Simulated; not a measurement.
# BSiH5 (boranylsilane): SVWN5/def2-TZVP

What is the electronic atomisation energy of BSiH5 (boranylsilane) at SVWN5/def2-TZVP? 

The results are computed with an electronic-structure code.

46 further runs of the same task are left out: 46 set aside as unsound or not needed.

## Step 1: The molecule

BSiH5: 7 atoms, total charge 0, spin state singlet. As SMILES, `B[SiH3]`. Geometry: relaxed at PBE0-D4/def2-TZVP.

Bond lengths: B1–Si2 2.010 Å, B1–H3 1.196 Å, B1–H4 1.195 Å, Si2–H5 1.492 Å, Si2–H6 1.492 Å, Si2–H7 1.487 Å. Angles: B1–Si2–H5 108.8°, B1–Si2–H6 108.8°, B1–Si2–H7 115.1°, Si2–B1–H3 118.9°, Si2–B1–H4 123.6°, H5–Si2–H6 107.3°, H5–Si2–H7 108.3°, H6–Si2–H7 108.3°, H3–B1–H4 117.5°.

## Step 2: The energy at SVWN5/def2-TZVP

File input.yaml:

```yaml
crystal:
  periodic: [false, false, false]
  atoms:
    - {symbol: B, position_ang: [-0.043200, -1.189000, 0.204300]}
    - {symbol: Si, position_ang: [0.089100, 0.785300, -0.148500]}
    - {symbol: H, position_ang: [-1.126000, -1.690600, 0.290100]}
    - {symbol: H, position_ang: [0.906400, -1.902500, 0.335400]}
    - {symbol: H, position_ang: [-0.616000, 1.093400, -1.427200]}
    - {symbol: H, position_ang: [-0.623600, 1.516700, 0.939600]}
    - {symbol: H, position_ang: [1.474500, 1.318800, -0.239500]}
basis:
  gaussian:
    orbitals: def2-TZVP
hamiltonian:
  xc: {name: SVWN5}
accuracy: high
output: {orbitals: {seedname: orbitals}}
```

Run with:

```
$ dft run input.yaml --threads 1 --pin off --max-ram 3480MiB --events-out events.jsonl --progress --plain --runs-dir runs
```

The log of the run:

```text
Warning: RAYON_NUM_THREADS=1 ignored (pool sized by the plan → 1); use --threads N
Functional definition: SVWN5
  name "SVWN5"
  exchange = slater_x
  correlation = vwn5_c
1819 factors; integrals over basis functions are off by at most 3.9e-9 eV
mean field evaluation 1: about -8591.0262 eV, gradient 2.5e1 eV
mean field evaluation 2: about -8591.3787 eV, gradient 2.3e1 eV
mean field evaluation 4: about -8593.3978 eV, gradient 1.1e0 eV
mean field evaluation 8: about -8593.3974 eV, gradient 1.6e-2 eV
mean field evaluation 16: about -8593.3974 eV, gradient 9.7e-7 eV
mean field -8593.39740440 eV, -315.8015297977 hartree, gradient 2.3e-8 eV, S^2 0.000000; 0 other end points of the search recorded, 0 dependent functions left out
reference -8593.39740825 eV, -315.8015299392 hartree; 12, 12 occupied and 86, 86 virtual orbitals, 1819 factors
Total energy: -8593.39740825 eV, -315.8015299392 hartree
```

Wall time 3.6 s (1 thread of Arm Neoverse V1, shared host); peak memory 0.21 GiB.

## Step 3: The B atom, same level

File molecule.yaml:

```yaml
crystal:
  periodic: [false, false, false]
  atoms:
    - {symbol: B, position_ang: [0.000000, 0.000000, 0.000000]}
basis:
  gaussian: {orbitals: def2-TZVP}
magnetization: {spin_polarized: true, initial_magnetization: 1}
hamiltonian: {xc: {name: SVWN5}}
accuracy: high
```

Run the same way, it converges to -24.35391 Eh (log not shown).

## Step 4: The H atom at the same level

File run.yaml:

```yaml
crystal:
  periodic: [false, false, false]
  atoms:
    - {symbol: H, position_ang: [0.000000, 0.000000, 0.000000]}
basis:
  gaussian:
    orbitals: def2-TZVP
magnetization:
  spin_polarized: true
  initial_magnetization: 1
hamiltonian:
  xc: {name: SVWN5}
accuracy: high
```

Run the same way, it converges to -0.47834 Eh (log not shown).

## Step 5: The Si atom, same level

File in.yaml:

```yaml
crystal:
  periodic: [false, false, false]
  atoms:
    - {symbol: Si, position_ang: [0.000000, 0.000000, 0.000000]}
basis:
  gaussian: {orbitals: def2-TZVP}
accuracy: high
hamiltonian: {xc: {name: SVWN5}}
magnetization: {spin_polarized: true, initial_magnetization: 2}
```

Run the same way, it converges to -288.20743 Eh (log not shown).

## Step 6: Results

At SVWN5/def2-TZVP:

```
                     quantity          value
       molecule: total energy  -315.80153 Eh
        molecule: HOMO energy       -7.31 eV
        molecule: LUMO energy       -3.77 eV
      molecule: HOMO–LUMO gap        3.54 eV
         B atom: total energy   -24.35391 Eh
                 B atom: ⟨S²⟩          0.752
         H atom: total energy    -0.47834 Eh
                 H atom: ⟨S²⟩          0.750
        Si atom: total energy  -288.20743 Eh
                Si atom: ⟨S²⟩          2.002
electronic atomisation energy      23.088 eV
```

Taking the molecule apart into free atoms costs 23.09 eV (532 kcal/mol), before zero-point energy and without spin-orbit coupling.
